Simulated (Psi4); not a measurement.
# DSD-PBEP86/def2-SVP (density fitting for correlation) run of CBrCl3 (bromotrichloromethane)

What is the energy change on altering one bond length of CBrCl3 (bromotrichloromethane) at DSD-PBEP86/def2-SVP (density fitting for correlation)? 

The calculation is run with Psi4 1.11.

1 further run of the same task is left out (it didn't finish). Runs told in other sessions of the task aren't counted.

### 1 The molecule

The species is CBrCl3 (5 atoms), meant as a singlet with charge 0. SMILES: `ClC(Cl)(Cl)Br`. Geometry: relaxed at PBE0-D4/def2-TZVP.

Bond lengths: Cl1–C2 1.759 Å, C2–Cl3 1.759 Å, C2–Cl4 1.759 Å, C2–Br5 1.945 Å. Angles: Cl1–C2–Cl3 109.7°, Cl1–C2–Cl4 109.7°, Cl1–C2–Br5 109.3°, Cl3–C2–Cl4 109.7°, Cl3–C2–Br5 109.3°, Cl4–C2–Br5 109.3°.

### 2 A single-point energy at DSD-PBEP86/def2-SVP (density fitting for correlation)

Input file job.inp:

```
memory 2200 mb

molecule m {
  0 1
  Cl     0.187020    -0.494770     1.692190
  C     -0.024570    -0.031530     0.008500
  Cl    -1.695240     0.443310    -0.269970
  Cl     0.388290    -1.386010    -1.035110
  Br     1.144500     1.469020    -0.395610
  units angstrom
  symmetry c1
}

set {
  basis def2-SVP
  puream true
  e_convergence 1e-09
  d_convergence 1e-08
  scf_type pk
  dft_radial_points 99
  dft_spherical_points 590
  num_frozen_docc 25
}

e, wfn = energy("dsd-pbep86", return_wfn=True)
```

The run is started by

```console
$ psi4 -i job.inp -o job.out -n 1
```

job.out:

```text
[...]
  Running in c1 symmetry.
[...]
  Nuclear repulsion =  621.286900105819655
[...]
  Multiplicity = 1
[...]
  Nalpha       = 46
  Nbeta        = 46
[...]
    Number of basis functions: 100
[...]
   @RKS iter   1: -3989.35083646850762   -1.21696e+00   1.22748e-02 ADIIS/DIIS
[...]
   @RKS iter  11: -3989.66989105435414   -2.04636e-11   7.11541e-09 DIIS
[...]
    Orbital Energies [Eh]
    ---------------------
    Doubly Occupied:
       1A   -487.497592     2A   -103.680351     3A   -103.680349
       4A   -103.680295     5A    -64.241463     6A    -57.766602
       7A    -57.763771     8A    -57.763771     9A    -11.101470
      10A    -10.218201    11A    -10.218200    12A    -10.218174
      13A     -9.473933    14A     -7.791267    15A     -7.791265
      16A     -7.791243    17A     -7.784419    18A     -7.784411
      19A     -7.784410    20A     -7.784404    21A     -7.784403
      22A     -7.784401    23A     -7.165006    24A     -7.152503
      25A     -7.152503    26A     -3.035369    27A     -3.030754
      28A     -3.030754    29A     -3.018712    30A     -3.018712
      31A     -1.173540    32A     -1.039204    33A     -1.039202
      34A     -0.972392    35A     -0.755388    36A     -0.607025
[...]
  @RKS Final Energy: -3989.66989105435414
   => Energetics <=
    Nuclear Repulsion Energy =            621.2869001058196545
    One-Electron Energy =               -6777.2518467582995072
    Two-Electron Energy =                2217.7129555393271403
    DFT Exchange-Correlation Energy =     -51.4178999412014193
    Empirical Dispersion Energy =           0.0000000000000000
    VV10 Nonlocal Energy =                  0.0000000000000000
    Total Energy =                      -3989.6698910543541388
[...]
 Multipole Moments:
 ------------------------------------------------------------------------------------
     Multipole            Electronic (a.u.)      Nuclear  (a.u.)        Total (a.u.)
 ------------------------------------------------------------------------------------
 L = 1.  Multiply by 2.5417464519 to convert [e a0] to [Debye]
 Dipole X            :          5.7398319           -5.7169253            0.0229066
 Dipole Y            :          7.3673447           -7.3379256            0.0294191
 Dipole Z            :         -1.9840313            1.9761202           -0.0079111
 Magnitude           :                                                    0.0381154
[...]
```

Wall time 18 s (1 thread of Intel Xeon Platinum 8259CL at 2.50GHz (Skylake/Cascade Lake), shared host); peak memory 0.95 GiB.

### 3 The distorted shape at the same level

Input file cbrcl3.in:

```
memory 2.2 GB

molecule {
  0 1
  Cl     0.688194    -0.637214     1.775727
  C      0.476604    -0.173974     0.092037
  Cl    -1.695240     0.443310    -0.269970
  Cl     0.889464    -1.528454    -0.951573
  Br     1.645674     1.326576    -0.312073
  symmetry c1
}

set basis def2-SVP
set puream true
set e_convergence 1e-09
set d_convergence 1e-08
set scf_type pk
set dft_radial_points 99
set dft_spherical_points 590
set num_frozen_docc 25

energy_value, wavefunction = energy("dsd-pbep86", return_wfn=True)
```

The run is started by

```console
$ psi4 -n 1 cbrcl3.in cbrcl3.out
```

cbrcl3.out:

```text
[...]
  Running in c1 symmetry.
[...]
  Nuclear repulsion =  586.862808725791638
[...]
  Multiplicity = 1
[...]
  Nalpha       = 46
  Nbeta        = 46
[...]
    Number of basis functions: 100
[...]
   @RKS iter   1: -3989.25343404603836   -1.59782e+00   1.24514e-02 DIIS/ADIIS
[...]
   @RKS iter  12: -3989.61780317740522   -1.90994e-11   7.59441e-09 DIIS
[...]
    Orbital Energies [Eh]
    ---------------------
    Doubly Occupied:
       1A   -487.515873     2A   -103.701549     3A   -103.701511
       4A   -103.648171     5A    -64.259426     6A    -57.784654
       7A    -57.781753     8A    -57.781651     9A    -11.130126
      10A    -10.238300    11A    -10.238281    12A    -10.179326
      13A     -9.491668    14A     -7.811369    15A     -7.811354
      16A     -7.804628    17A     -7.804622    18A     -7.804353
      19A     -7.804343    20A     -7.752523    21A     -7.745899
      22A     -7.745894    23A     -7.182914    24A     -7.170207
      25A     -7.169850    26A     -3.053321    27A     -3.048757
      28A     -3.048381    29A     -3.036115    30A     -3.036109
      31A     -1.154464    32A     -1.051560    33A     -0.988669
      34A     -0.959991    35A     -0.762063    36A     -0.603439
[...]
  @RKS Final Energy: -3989.61780317740522
   => Energetics <=
    Nuclear Repulsion Energy =            586.8628087257916377
    One-Electron Energy =               -6708.0454747097746804
    Two-Electron Energy =                2182.9378990137961409
    DFT Exchange-Correlation Energy =     -51.3730362072189521
    Empirical Dispersion Energy =           0.0000000000000000
    VV10 Nonlocal Energy =                  0.0000000000000000
    Total Energy =                      -3989.6178031774052215
[...]
 Multipole Moments:
 ------------------------------------------------------------------------------------
     Multipole            Electronic (a.u.)      Nuclear  (a.u.)        Total (a.u.)
 ------------------------------------------------------------------------------------
 L = 1.  Multiply by 2.5417464519 to convert [e a0] to [Debye]
 Dipole X            :          7.0630494           -6.2580608            0.8049886
 Dipole Y            :          7.0322312           -7.1841237           -0.1518926
 Dipole Z            :         -1.7768673            1.8859223            0.1090550
 Magnitude           :                                                    0.8264206
[...]
```

Run time: 14 s. Hardware: 1 thread of Intel Xeon Platinum 8259CL at 2.50GHz (Skylake/Cascade Lake), shared host; peak memory 0.93 GiB.

### 4 Results

At DSD-PBEP86/def2-SVP (density fitting for correlation), 25 core orbitals frozen:

```
                                                          quantity           value
                                         first shape: total energy  -3990.07616 Eh
                    first shape: HOMO energy (SCF part's orbitals)       -10.62 eV
                    first shape: LUMO energy (SCF part's orbitals)         0.91 eV
                  first shape: HOMO–LUMO gap (SCF part's orbitals)        11.53 eV
                                     distorted shape: total energy  -3990.03087 Eh
                distorted shape: HOMO energy (SCF part's orbitals)       -10.71 eV
                distorted shape: LUMO energy (SCF part's orbitals)        -1.66 eV
              distorted shape: HOMO–LUMO gap (SCF part's orbitals)         9.05 eV
energy change with the C2–Cl3 bond stretched from 1.759 to 2.287 Å        1.232 eV
```

**Reading.** With the C2–Cl3 bond stretched from 1.759 to 2.287 Å the energy rises by 1.23 eV (119 kJ/mol). The first shape isn't relaxed at this level, so the change isn't measured from a minimum.
